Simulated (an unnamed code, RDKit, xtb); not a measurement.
# Isomers of C6H10S, a sample narrowed down, part 2 of 2

A sample of isomers of C6H10S is drawn. Aim: find which of them has the lowest free energy at 298.15 K, then its properties. The sample is small against all isomers, and the most stable one of this formula need not be in it.

xtb, the unnamed code and PySCF; isolated molecules. The steps go on from the part before.

### Step 9. The final energy

Each finalist gets a single point at CCSD(T)/def2-SVP + MP2/def2-TZVPP - MP2/def2-SVP.

c704a, CCSD(T)/def2-SVP:

The input, input.yaml:

```yaml
crystal:
  periodic: [false, false, false]
  atoms:
    - symbol: C
      position_ang: [-1.365703, 0.729580, -2.390753]
    - symbol: C
      position_ang: [-0.668515, 0.552057, -1.076899]
    - symbol: C
      position_ang: [0.147351, 1.476342, -0.543546]
    - symbol: C
      position_ang: [0.919717, 1.357683, 0.735240]
    - symbol: C
      position_ang: [1.026701, -0.066974, 1.262784]
    - symbol: C
      position_ang: [-0.325751, -0.755797, 1.323359]
    - symbol: S
      position_ang: [-1.042707, -1.001382, -0.324261]
    - symbol: H
      position_ang: [-2.460233, 0.708923, -2.265042]
    - symbol: H
      position_ang: [-1.081480, 1.684161, -2.855284]
    - symbol: H
      position_ang: [-1.105523, -0.084381, -3.087547]
    - symbol: H
      position_ang: [0.263922, 2.410835, -1.103754]
    - symbol: H
      position_ang: [0.461562, 2.007879, 1.505039]
    - symbol: H
      position_ang: [1.932725, 1.767075, 0.581998]
    - symbol: H
      position_ang: [1.697229, -0.657095, 0.616766]
    - symbol: H
      position_ang: [1.475863, -0.057910, 2.269419]
    - symbol: H
      position_ang: [-1.035313, -0.178247, 1.937963]
    - symbol: H
      position_ang: [-0.248634, -1.763037, 1.758605]
basis:
  gaussian: {orbitals: def2-SVP}
correlation: {method: ccsd_t, frozen_orbitals: {H: 0, S: 5, C: 1}}
```

Launch:

```bash
$ dft run input.yaml --threads 4 --pin off --max-ram 7830MiB --events-out events.jsonl --progress --plain --runs-dir runs
```

What it wrote, shortened:

```text
Warning: RAYON_NUM_THREADS=4 ignored (pool sized by the plan → 4); use --threads N
Functional definition: HF
  name "HF"
[...]
1558 factors; integrals over basis functions are off by at most 1.3e-3 eV
[...]
mean field -17150.05184718 eV, -630.2527806613 hartree, gradient 1.5e-6 eV, S^2 0.000000; 0 other end points of the search recorded, 0 dependent functions left out
11 core orbitals not correlated: weight in the atoms' cores, before any rotation towards them, 1.000 or more for the frozen orbitals, at most 0.000 for the correlated occupied ones
reference -17150.05184718 eV, -630.2527806613 hartree; 20, 20 occupied and 121, 121 virtual orbitals, 1558 factors
second order -26.18198368 eV of doubles, -0.00000000 eV of singles
cycle   1  -27.34481551 eV  change    -1.2e0 eV  update   1.1e-1
[...]
cycle   9  -28.21454196 eV  change    1.6e-5 eV  update   2.7e-5
perturbative correction -1.01597896 eV, -0.0373365381 hartree
Total energy: -17179.28236810 eV, -631.3269824917 hartree
```

Wall time 34 s (4 threads of Arm Neoverse V1, shared host); peak memory 1.4 GiB.

### Step 10. c704a at MP2/def2-TZVPP

The input, input.yaml:

```yaml
crystal:
  periodic: [false, false, false]
  atoms:
    - {symbol: C, position_ang: [-1.365703, 0.729580, -2.390753]}
    - {symbol: C, position_ang: [-0.668515, 0.552057, -1.076899]}
    - {symbol: C, position_ang: [0.147351, 1.476342, -0.543546]}
    - {symbol: C, position_ang: [0.919717, 1.357683, 0.735240]}
    - {symbol: C, position_ang: [1.026701, -0.066974, 1.262784]}
    - {symbol: C, position_ang: [-0.325751, -0.755797, 1.323359]}
    - {symbol: S, position_ang: [-1.042707, -1.001382, -0.324261]}
    - {symbol: H, position_ang: [-2.460233, 0.708923, -2.265042]}
    - {symbol: H, position_ang: [-1.081480, 1.684161, -2.855284]}
    - {symbol: H, position_ang: [-1.105523, -0.084381, -3.087547]}
    - {symbol: H, position_ang: [0.263922, 2.410835, -1.103754]}
    - {symbol: H, position_ang: [0.461562, 2.007879, 1.505039]}
    - {symbol: H, position_ang: [1.932725, 1.767075, 0.581998]}
    - {symbol: H, position_ang: [1.697229, -0.657095, 0.616766]}
    - {symbol: H, position_ang: [1.475863, -0.057910, 2.269419]}
    - {symbol: H, position_ang: [-1.035313, -0.178247, 1.937963]}
    - {symbol: H, position_ang: [-0.248634, -1.763037, 1.758605]}
basis:
  gaussian:
    orbitals: def2-TZVPP
correlation:
  method: mp2
  frozen_orbitals: {H: 0, S: 5, C: 1}
```

Launch:

```bash
$ dft run input.yaml --threads 4 --pin off --max-ram 7830MiB --events-out events.jsonl --progress --plain --runs-dir runs
```

What it wrote:

```text
Warning: RAYON_NUM_THREADS=4 ignored (pool sized by the plan → 4); use --threads N
[... 2 set-up lines as earlier in the session ...]
  exchange = exact_x
  correlation = 0
2156 factors; integrals over basis functions are off by at most 1.2e-3 eV
mean field evaluation 1: about -17155.2231 eV, gradient 4.1e1 eV
mean field evaluation 2: about -17155.6229 eV, gradient 4.1e1 eV
mean field evaluation 4: about -17160.6055 eV, gradient 5.7e0 eV
mean field evaluation 8: about -17160.7221 eV, gradient 3.6e-1 eV
mean field evaluation 16: about -17160.7231 eV, gradient 2.9e-6 eV
mean field -17160.72314738 eV, -630.6449437101 hartree, gradient 2.9e-6 eV, S^2 0.000000; 0 other end points of the search recorded, 0 dependent functions left out
11 core orbitals not correlated: weight in the atoms' cores, before any rotation towards them, 1.000 or more for the frozen orbitals, at most 0.000 for the correlated occupied ones
reference -17160.72314738 eV, -630.6449437101 hartree; 20, 20 occupied and 337, 337 virtual orbitals, 2156 factors
second order -32.21361797 eV of doubles, -0.00000000 eV of singles
Total energy: -17192.93676535 eV, -631.8287723355 hartree
```

It took 11 s on 4 threads of Arm Neoverse V1, shared host; peak memory 1.4 GiB.

### Step 11. c974a at CCSD(T)/def2-SVP

The input, input.yaml:

```yaml
crystal:
  periodic: [false, false, false]
  atoms:
    - {symbol: C, position_ang: [0.854235, 1.444433, 0.731449]}
    - {symbol: C, position_ang: [0.682929, 0.390484, -0.073134]}
    - {symbol: C, position_ang: [-0.645685, 0.073012, -0.705733]}
    - {symbol: C, position_ang: [-1.153501, -1.316900, -0.328415]}
    - {symbol: C, position_ang: [1.459849, -2.005539, 0.017262]}
    - {symbol: C, position_ang: [1.799042, -0.571198, -0.382382]}
    - {symbol: S, position_ang: [-0.014339, -2.635520, -0.830109]}
    - {symbol: H, position_ang: [0.032864, 2.132500, 0.951294]}
    - {symbol: H, position_ang: [1.824290, 1.660349, 1.188385]}
    - {symbol: H, position_ang: [-1.390794, 0.829151, -0.409965]}
    - {symbol: H, position_ang: [-0.545335, 0.117395, -1.804790]}
    - {symbol: H, position_ang: [-1.328822, -1.380483, 0.758670]}
    - {symbol: H, position_ang: [-2.106759, -1.537958, -0.831774]}
    - {symbol: H, position_ang: [2.275957, -2.692833, -0.252049]}
    - {symbol: H, position_ang: [1.311720, -2.076274, 1.107942]}
    - {symbol: H, position_ang: [2.719622, -0.253983, 0.133677]}
    - {symbol: H, position_ang: [2.003733, -0.554331, -1.467637]}
basis:
  gaussian:
    orbitals: def2-SVP
correlation:
  method: ccsd_t
  frozen_orbitals: {H: 0, S: 5, C: 1}
```

Launch:

```bash
$ dft run input.yaml --threads 4 --pin off --max-ram 7830MiB --events-out events.jsonl --progress --plain --runs-dir runs
```

What it wrote, shortened:

```text
Warning: RAYON_NUM_THREADS=4 ignored (pool sized by the plan → 4); use --threads N
[... 2 set-up lines as earlier in the session ...]
[...]
1558 factors; integrals over basis functions are off by at most 1.3e-3 eV
[...]
mean field -17149.92830377 eV, -630.2482405246 hartree, gradient 1.2e-6 eV, S^2 0.000000; 0 other end points of the search recorded, 0 dependent functions left out
11 core orbitals not correlated: weight in the atoms' cores, before any rotation towards them, 1.000 or more for the frozen orbitals, at most 0.000 for the correlated occupied ones
reference -17149.92830377 eV, -630.2482405246 hartree; 20, 20 occupied and 121, 121 virtual orbitals, 1558 factors
second order -26.12623626 eV of doubles, -0.00000000 eV of singles
cycle   1  -27.32072858 eV  change    -1.2e0 eV  update   1.1e-1
[...]
cycle   8  -28.19194824 eV  change    4.3e-8 eV  update   3.9e-5
perturbative correction -1.00568110 eV, -0.0369580989 hartree
Total energy: -17179.12593311 eV, -631.3212336121 hartree
```

Wall time 32 s (4 threads of Arm Neoverse V1, shared host); peak memory 1.4 GiB.

### Step 12. Free energies and the winner

Energies in kcal/mol from c704a; G adds the thermal terms to the CCSD(T)/def2-SVP + MP2/def2-TZVPP - MP2/def2-SVP energy. The columns left of the relaxed level are at the tight-binding geometries.

| label | SMILES | spin | GFN2-xTB | HF/STO-3G | r2SCAN-D4/def2-SVP | PBE0-D3(BJ)/def2-SVP | HF/def2-SVP | MP2/def2-SVP | CCSD(T)/def2-SVP + MP2/def2-TZVPP - MP2/def2-SVP | G | share at equilibrium | T1 |
| --- | --- | --- | --- | --- | --- | --- | --- | --- | --- | --- | --- | --- |
| c704a | CC1=CCCCS1 | singlet | 0.0 | 0.0 | 0.0 | 0.0 | 0.0 | 0.0 | 0.0 | 0.0 | 99.8 % | 0.010 |
| c974a | C=C1CCSCC1 | singlet | 4.4 | 6.9 | 5.4 | 4.6 | 2.8 | 4.1 | 3.0 | 3.7 | 0.2 % | 0.009 |
| c207a | C1SC[C@H]2C[C@@H]1C2 | singlet | -2.0 | -6.9 | 13.0 | 9.1 | 14.5 | 10.2 | 12.1 | 14.8 | < 0.1 % | 0.008 |

Lowest found: c704a, `CC1=CCCCS1`, a singlet. Some bond lengths: C1–C2 1.498 Å, C2–C3 1.343 Å, C3–C4 1.499 Å, C4–C5 1.523 Å, C5–C6 1.519 Å, C2–S7 1.766 Å, C6–S7 1.814 Å, C1–H8 1.102 Å, C1–H9 1.099 Å, C1–H10 1.103 Å, C3–H11 1.096 Å, C4–H12 1.107 Å, C4–H13 1.103 Å, C5–H14 1.102 Å, C5–H15 1.102 Å, C6–H16 1.102 Å. Some angles: C1–C2–C3 123.3°, C1–C2–S7 112.3°, C3–C2–S7 124.4°, C2–C3–C4 126.7°, C3–C4–C5 113.9°, C4–C5–C6 112.1°, C5–C6–S7 112.2°, C2–S7–C6 100.6°, C2–C1–H8 111.1°, C2–C1–H9 110.7°.

```xyz
17

C    -1.3657    0.7296   -2.3908
C    -0.6685    0.5521   -1.0769
C     0.1474    1.4763   -0.5435
C     0.9197    1.3577    0.7352
C     1.0267   -0.0670    1.2628
C    -0.3258   -0.7558    1.3234
S    -1.0427   -1.0014   -0.3243
H    -2.4602    0.7089   -2.2650
H    -1.0815    1.6842   -2.8553
H    -1.1055   -0.0844   -3.0875
H     0.2639    2.4108   -1.1038
H     0.4616    2.0079    1.5050
H     1.9327    1.7671    0.5820
H     1.6972   -0.6571    0.6168
H     1.4759   -0.0579    2.2694
H    -1.0353   -0.1782    1.9380
H    -0.2486   -1.7630    1.7586
```

### Step 13. Results

What follows sums up all 2 parts.

| quantity | value |
| --- | --- |
| lowest structure found | CC1=CCCCS1, singlet |
| next finalist | C=C1CCSCC1, singlet, 3.7 kcal/mol higher in G |
| share at equilibrium, among the finalists | 99.8 % |
| funnel | 34 starts, 31 minima at GFN2-xTB, 16 screening runs, 6 relaxed, 3 ranked |

In words: The lowest structure found is `CC1=CCCCS1`. The margin of 3.7 kcal/mol over the next finalist is beyond the usual error of the last level; it says nothing of structures that weren't ranked. r2SCAN-D4/def2-SVP, PBE0-D3(BJ)/def2-SVP, HF/def2-SVP and MP2/def2-SVP already put its bonding pattern lowest among the structures in one piece; GFN2-xTB and HF/STO-3G favour the singlet C1SC[C@H]2C[C@@H]1C2. 4 minima inside the window were never screened. Lowest found is not proven lowest: the search is finite, and each finalist counts with one conformer. Only 14 drawn patterns were tried, so whole families of isomers are missing, and the result ranks this sample alone.
